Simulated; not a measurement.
# Trans-[OsO2Cl4]2- (OsCl4O2 (-2)): geometry optimisation

The task: find the minimum of trans-[OsO2Cl4]2- (OsCl4O2 (-2)) nearest to the start.

The runs use an electronic-structure code; RHF/def2-SVPD.

## (1) The system as given

7 atoms, charge -2, spin multiplicity 1.

Atoms are counted from 1 here; the program's logs count them from 0.

Bond lengths: Os1–O2 1.756 Å, Os1–O3 1.756 Å, Os1–Cl4 2.474 Å, Os1–Cl5 2.473 Å, Os1–Cl6 2.474 Å, Os1–Cl7 2.474 Å. Angles: O2–Os1–O3 179.9°, O2–Os1–Cl4 90.0°, O2–Os1–Cl5 90.0°, O2–Os1–Cl6 90.0°, O2–Os1–Cl7 90.0°, O3–Os1–Cl4 90.0°, O3–Os1–Cl5 90.0°, O3–Os1–Cl6 90.0°, O3–Os1–Cl7 90.0°, Cl4–Os1–Cl5 180.0°, Cl4–Os1–Cl6 90.0°, Cl4–Os1–Cl7 90.0°, Cl5–Os1–Cl6 90.0°, Cl5–Os1–Cl7 90.0°, Cl6–Os1–Cl7 180.0°.

As a file:

```xyz
7
Cl4O2Os
Os   -0.00030   -0.00009   -0.00001
O    -0.01554   -0.00636    1.75573
O     0.01680    0.00679   -1.75573
Cl    2.47360    0.00230    0.02284
Cl   -2.47359   -0.00267   -0.02278
Cl   -0.00306    2.47370    0.00919
Cl    0.00210   -2.47367   -0.00924
```

## (2) Relaxation

File input.yaml:

```yaml
crystal:
  periodic: [false, false, false]
  atoms:
    - { symbol: Os, position_ang: [-0.0003, -8.9e-05, -1.0e-05] }
    - { symbol: O, position_ang: [-0.015535, -0.006355, 1.755733] }
    - { symbol: O, position_ang: [0.016795, 0.006786, -1.755733] }
    - { symbol: Cl, position_ang: [2.4736, 0.002298, 0.022838] }
    - { symbol: Cl, position_ang: [-2.473586, -0.002671, -0.022782] }
    - { symbol: Cl, position_ang: [-0.003064, 2.473696, 0.009185] }
    - { symbol: Cl, position_ang: [0.002101, -2.473665, -0.009242] }
total_charge: -2
basis:
  gaussian: { orbitals: def2-SVPD }
hamiltonian:
  xc: hf
output:
  forces: true
relax:
  f_tol: 0.003
  max_steps: 120
```

Command:

```bash
> dft run input.yaml --threads 1 --pin off --max-ram 2560MiB --backend cpu --events-out ev --progress --plain --runs-dir out
```

What it wrote:

```text
Warning: RAYON_NUM_THREADS=1 ignored (pool sized by the plan → 1); use --threads N
The last accepted step is kept in <dir> (removed where the run ends without a failure and the disk answers)
Engine: dft, aarch64-unknown-linux-gnu
Functional definition: HF
  exchange = exact_x
  correlation = 0
1844 factors; integrals over basis functions are off by at most 2.6e-4 eV
mean field evaluation 1: about -56494.9258 eV, gradient 9.9e1 eV
mean field evaluation 2: about -56495.4642 eV, gradient 9.9e1 eV
mean field evaluation 4: about -56516.0703 eV, gradient 6.9e0 eV
mean field evaluation 8: about -56516.2925 eV, gradient 1.3e0 eV
mean field evaluation 16: about -56516.2984 eV, gradient 2.4e-5 eV
mean field evaluation 32: about -56495.0158 eV, gradient 6.5e1 eV
mean field -56516.29839130 eV, -2076.9356577574 hartree, gradient 2.4e-5 eV, S^2 0.000000; 0 other end points of the search recorded, 0 dependent functions left out
the calculation of the forces begins
reference -56516.29839130 eV, -2076.9356577574 hartree; 51, 51 occupied and 138, 138 virtual orbitals, 1844 factors
relax step   1: F+E_penalty+E_count = -56516.29839130 eV  Δ(F+E_penalty+E_count) = +0.000e0 eV  max|allowed force component| = 4.227e0 eV/Å  Δτ_max = 0.0000 Å  (103 SCF iters, accepted)
these checks for a lower state are left out or cut short: starts, cluster_reference, orbital_swaps, neighbouring_geometries, increment
1844 factors; integrals over basis functions are off by at most 3.9e-4 eV
mean field -56516.58201853 eV, -2076.9460808659 hartree, gradient 3.0e-5 eV, S^2 0.000000; 0 other end points of the search recorded, 0 dependent functions left out
the calculation of the forces begins
reference -56516.58201853 eV, -2076.9460808659 hartree; 51, 51 occupied and 138, 138 virtual orbitals, 1844 factors
relax step   2: F+E_penalty+E_count = -56516.58201853 eV  Δ(F+E_penalty+E_count) = -2.836e-1 eV  max|allowed force component| = 1.199e0 eV/Å  Δτ_max = 0.0824 Å  (64 SCF iters, accepted)
these checks for a lower state are left out or cut short: starts, cluster_reference, orbital_swaps, neighbouring_geometries, increment
1844 factors; integrals over basis functions are off by at most 3.6e-4 eV
mean field evaluation 64: about -56515.8487 eV, gradient 1.6e-1 eV
mean field -56516.60275941 eV, -2076.9468430792 hartree, gradient 2.9e-5 eV, S^2 0.000000; 0 other end points of the search recorded, 0 dependent functions left out
the calculation of the forces begins
reference -56516.60275941 eV, -2076.9468430792 hartree; 51, 51 occupied and 138, 138 virtual orbitals, 1844 factors
relax step   3: F+E_penalty+E_count = -56516.60275941 eV  Δ(F+E_penalty+E_count) = -2.074e-2 eV  max|allowed force component| = 5.309e-2 eV/Å  Δτ_max = 0.0154 Å  (73 SCF iters, accepted)
these checks for a lower state are left out or cut short: starts, cluster_reference, orbital_swaps, neighbouring_geometries, increment
1844 factors; integrals over basis functions are off by at most 3.6e-4 eV
mean field -56516.60298328 eV, -2076.9468513061 hartree, gradient 3.0e-5 eV, S^2 0.000000; 0 other end points of the search recorded, 0 dependent functions left out
the calculation of the forces begins
reference -56516.60298328 eV, -2076.9468513061 hartree; 51, 51 occupied and 138, 138 virtual orbitals, 1844 factors
relax step   4: F+E_penalty+E_count = -56516.60298328 eV  Δ(F+E_penalty+E_count) = -2.239e-4 eV  max|allowed force component| = 7.862e-3 eV/Å  Δτ_max = 0.0034 Å  (74 SCF iters, accepted)
these checks for a lower state are left out or cut short: starts, cluster_reference, orbital_swaps, neighbouring_geometries, increment
1844 factors; integrals over basis functions are off by at most 3.6e-4 eV
mean field -56516.60300633 eV, -2076.9468521533 hartree, gradient 3.0e-5 eV, S^2 0.000000; 0 other end points of the search recorded, 0 dependent functions left out
the calculation of the forces begins
reference -56516.60300633 eV, -2076.9468521533 hartree; 51, 51 occupied and 138, 138 virtual orbitals, 1844 factors
relax step   5: F+E_penalty+E_count = -56516.60300633 eV  Δ(F+E_penalty+E_count) = -2.305e-5 eV  max|allowed force component| = 3.543e-4 eV/Å  Δτ_max = 0.0019 Å  (74 SCF iters, accepted)
1844 factors; integrals over basis functions are off by at most 3.6e-4 eV
mean field evaluation 96: about -56516.6030 eV, gradient 7.3e-4 eV
mean field -56516.60300633 eV, -2076.9468521533 hartree, gradient 3.0e-5 eV, S^2 0.000000; 1 other end points of the search recorded, 0 dependent functions left out
the calculation of the forces begins
reference -56516.60300633 eV, -2076.9468521533 hartree; 51, 51 occupied and 138, 138 virtual orbitals, 1844 factors
Total energy: -56516.60300633 eV, -2076.9468521533 hartree
Atom 0 at    -0.000008     0.000006    -0.000003 Å, force    -0.000353    -0.000233     0.000034 eV/Å
Atom 1 at    -0.015481    -0.006285     1.688086 Å, force     0.000018    -0.000148    -0.000037 eV/Å
Atom 2 at     0.015623     0.006323    -1.688091 Å, force    -0.000197     0.000078     0.000021 eV/Å
Atom 3 at     2.476125     0.002488     0.022783 Å, force     0.000212     0.000022     0.000067 eV/Å
Atom 4 at    -2.476172    -0.002511    -0.022782 Å, force     0.000229     0.000051    -0.000079 eV/Å
Atom 5 at    -0.002611     2.476224     0.009263 Å, force     0.000032     0.000117    -0.000080 eV/Å
Atom 6 at     0.002536    -2.476245    -0.009268 Å, force     0.000058     0.000113     0.000075 eV/Å
Dipole moment:    -0.000029     0.000043    -0.000002 e Å
```

It took 1.9 min on 1 thread of Arm Neoverse V1, shared host; peak memory 0.72 GiB.

Relaxation path:

```tsv
step	energy from step 1 (eV)	largest force component (eV/Å)
1	0.0000	4.2273
2	-0.2836	1.1985
3	-0.3044	0.0531
4	-0.3046	0.0079
5	-0.3046	0.0004
```

Bond lengths before and after, largest changes first:

```tsv
bond	before (Å)	after (Å)	change (Å)
Os1–O2	1.756	1.688	-0.068
Os1–O3	1.756	1.688	-0.068
Os1–Cl5	2.473	2.476	+0.003
Os1–Cl7	2.474	2.476	+0.003
Os1–Cl6	2.474	2.476	+0.002
Os1–Cl4	2.474	2.476	+0.002
```

## (3) Summary of results

| quantity | value |
| --- | --- |
| energy gained | 0.3046 eV |
| root mean square move | 0.036 Å |

Bond lengths: Os1–O2 1.688 Å, Os1–O3 1.688 Å, Os1–Cl4 2.476 Å, Os1–Cl5 2.476 Å, Os1–Cl6 2.476 Å, Os1–Cl7 2.476 Å. Angles: O2–Os1–O3 180.0°, O2–Os1–Cl4 90.0°, O2–Os1–Cl5 90.0°, O2–Os1–Cl6 90.0°, O2–Os1–Cl7 90.0°, O3–Os1–Cl4 90.0°, O3–Os1–Cl5 90.0°, O3–Os1–Cl6 90.0°, O3–Os1–Cl7 90.0°, Cl4–Os1–Cl5 180.0°, Cl4–Os1–Cl6 90.0°, Cl4–Os1–Cl7 90.0°, Cl5–Os1–Cl6 90.0°, Cl5–Os1–Cl7 90.0°, Cl6–Os1–Cl7 180.0°. No frequencies were computed here.
